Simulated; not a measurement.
# FH6NSSi2: energies of removing a hydrogen, by script

Aim: energies of removing a hydrogen, for FH6NSSi2, run from a script. SMILES: N[Si](F)([SiH3])S.

All numbers are computed with the Python package of the program. Level of theory: PBE/6-31G*.

## (1) The structure

Bond lengths: N1–Si2 1.694 Å, Si2–F3 1.589 Å, Si2–Si4 2.329 Å, Si2–S5 2.134 Å, N1–H6 0.983 Å, N1–H7 1.071 Å, Si4–H8 1.485 Å, Si4–H9 1.554 Å, Si4–H10 1.446 Å, S5–H11 1.367 Å. Angles (14 of 16 angles, heavy atoms first): N1–Si2–F3 104.4°, N1–Si2–Si4 113.6°, N1–Si2–S5 106.1°, F3–Si2–Si4 110.6°, F3–Si2–S5 107.4°, Si4–Si2–S5 114.1°, Si2–N1–H6 111.0°, Si2–N1–H7 104.5°, Si2–Si4–H8 111.2°, Si2–Si4–H9 107.1°, Si2–Si4–H10 112.5°, Si2–S5–H11 95.4°, H6–N1–H7 100.7°, H8–Si4–H9 108.3°.

No structure file is read: the coordinates are typed or built in the script.

## (2) The script

Contents of bde_fh6nssi2.py:

```python
'''Cost of removing each kind of hydrogen from FH6NSSi2, fragments frozen.'''

import dft as az
from ase import Atoms


def energy(molecule, charge=0, unpaired=0):
    calc = (
        molecule.calculation()
        .basis(gaussian='6-31G*')
        .functional('pbe')
    )
    if charge:
        calc = calc.charge(charge)
    if unpaired:
        calc = calc.spin('collinear', total=unpaired)
    return calc.run(threads=1).report['free_energy_ev']

def without(molecule, index):
    rest = az.Crystal.molecule()
    for i, site in enumerate(molecule.cartesian_sites):
        if i != index:
            rest = rest.atom(site.symbol, site.position_ang)
    return rest

atoms = Atoms(['N', 'Si', 'F', 'Si', 'S', 'H', 'H', 'H', 'H', 'H', 'H'], positions=[
    (-0.1859, 1.1654, 1.3132),
    (0.0198, 0.5836, -0.2641),
    (1.0663, 1.5835, -0.9207),
    (0.8107, -1.6055, -0.3556),
    (-1.8496, 0.8777, -1.2503),
    (0.6766, 1.4182, 1.7112),
    (-0.6376, 2.1283, 1.1876),
    (1.0218, -2.0416, -1.7598),
    (-0.2794, -2.5128, 0.2796),
    (2.0037, -1.7958, 0.4399),
    (-2.5811, 0.142, -0.3604),
])
geometry = az.Crystal.molecule_from_ase(atoms)

whole = energy(geometry, 0)
hydrogen = energy(az.Crystal.molecule().atom('H', (0, 0, 0)), 0, 1)
print(f'E(molecule) = {whole:.5f} eV, E(H) = {hydrogen:.5f} eV')
for index in [6, 9, 10]:
    radical = energy(without(geometry, index), 0, 1)
    print(f'H{index}: homolysis {96.485332 * (radical + hydrogen - whole):.1f} kJ/mol')
```

## (3) The calls as engine input

The package turns the script's settings into the engine's input (first run):

```yaml
crystal:
  periodic: [false, false, false]
  atoms:
    - { symbol: "N", position_ang: [-0.1859, 1.1654, 1.3132] }
    - { symbol: Si, position_ang: [0.0198, 0.5836, -0.2641] }
    - { symbol: F, position_ang: [1.0663, 1.5835, -0.9207] }
    - { symbol: Si, position_ang: [0.8107, -1.6055, -0.3556] }
    - { symbol: S, position_ang: [-1.8496, 0.8777, -1.2503] }
    - { symbol: H, position_ang: [0.6766, 1.4182, 1.7112] }
    - { symbol: H, position_ang: [-0.6376, 2.1283, 1.1876] }
    - { symbol: H, position_ang: [1.0218, -2.0416, -1.7598] }
    - { symbol: H, position_ang: [-0.2794, -2.5128, 0.2796] }
    - { symbol: H, position_ang: [2.0037, -1.7958, 0.4399] }
    - { symbol: H, position_ang: [-2.5811, 0.142, -0.3604] }
basis:
  gaussian:
    orbitals: "6-31G*"
hamiltonian:
  xc: pbe
```

## (4) Running it

On the command line:

```console
$ python bde_fh6nssi2.py
```

The log of the run:

```text
E(molecule) = -30878.91323 eV, E(H) = -13.53580 eV
H6: homolysis 464.1 kJ/mol
H9: homolysis 364.3 kJ/mol
H10: homolysis 372.3 kJ/mol
```

Run time: 22 s. Hardware: 1 thread of Intel Xeon 6975P-C (Granite Rapids), shared host; peak memory 0.32 GiB.

## (5) Inputs of later runs

The engine's inputs for some of the other runs:

Run 2, against run 1:

```diff
@@ -4,11 +4 @@
-    - { symbol: "N", position_ang: [-0.1859, 1.1654, 1.3132] }
-    - { symbol: Si, position_ang: [0.0198, 0.5836, -0.2641] }
-    - { symbol: F, position_ang: [1.0663, 1.5835, -0.9207] }
-    - { symbol: Si, position_ang: [0.8107, -1.6055, -0.3556] }
-    - { symbol: S, position_ang: [-1.8496, 0.8777, -1.2503] }
-    - { symbol: H, position_ang: [0.6766, 1.4182, 1.7112] }
-    - { symbol: H, position_ang: [-0.6376, 2.1283, 1.1876] }
-    - { symbol: H, position_ang: [1.0218, -2.0416, -1.7598] }
-    - { symbol: H, position_ang: [-0.2794, -2.5128, 0.2796] }
-    - { symbol: H, position_ang: [2.0037, -1.7958, 0.4399] }
-    - { symbol: H, position_ang: [-2.5811, 0.142, -0.3604] }
+    - { symbol: H, position_ang: [0.0, 0.0, 0.0] }
@@ -19,0 +10,3 @@
+magnetization:
+  spin_polarized: true
+  initial_magnetization: 1.0
```

Run 3, against run 1:

```diff
@@ -10 +9,0 @@
-    - { symbol: H, position_ang: [-0.6376, 2.1283, 1.1876] }
@@ -19,0 +19,3 @@
+magnetization:
+  spin_polarized: true
+  initial_magnetization: 1.0
```

Run 4, against run 1:

```diff
@@ -13 +12,0 @@
-    - { symbol: H, position_ang: [2.0037, -1.7958, 0.4399] }
@@ -19,0 +19,3 @@
+magnetization:
+  spin_polarized: true
+  initial_magnetization: 1.0
```

## (6) What the script built

Run 5 starts from these 10 atoms:

```xyz
10

N    -0.186    1.165    1.313
Si    0.020    0.584   -0.264
F     1.066    1.583   -0.921
Si    0.811   -1.605   -0.356
S    -1.850    0.878   -1.250
H     0.677    1.418    1.711
H    -0.638    2.128    1.188
H     1.022   -2.042   -1.760
H    -0.279   -2.513    0.280
H     2.004   -1.796    0.440
```

## (7) What each run gave

From the records of these 5 runs:

```
run    system  unpaired or total moment  energy (eV)  <S²>  SCF cycles  CPU time (s)
  1  FH6NSSi2                   not set  -30878.9132  0.00          18           1.6
  2         H                         1     -13.5358  0.75           8          0.02
  3  FH5NSSi2                         1  -30860.5675  0.75          37           4.2
  4  FH5NSSi2                         1  -30861.6020  0.75          20           2.6
  5  FH5NSSi2                         1  -30861.5184  0.75          72            13
```

Totals carry meaning only in balanced differences at one level of theory.

## (8) Summary of results

```
                                              quantity                              value
weakest bond to hydrogen among those tried (homolysis)  H9 (counted from 0), 364.3 kJ/mol
                                         runs compared                                  5
```

The fragments aren't relaxed and zero-point energy is left out, so these aren't bond dissociation enthalpies. All 5 runs converged (8 to 72 cycles). The geometry is a force-field or estimated start, not a minimum of this method, and the basis set is short of its limit. All parts are taken at fixed geometry, without zero-point energy.
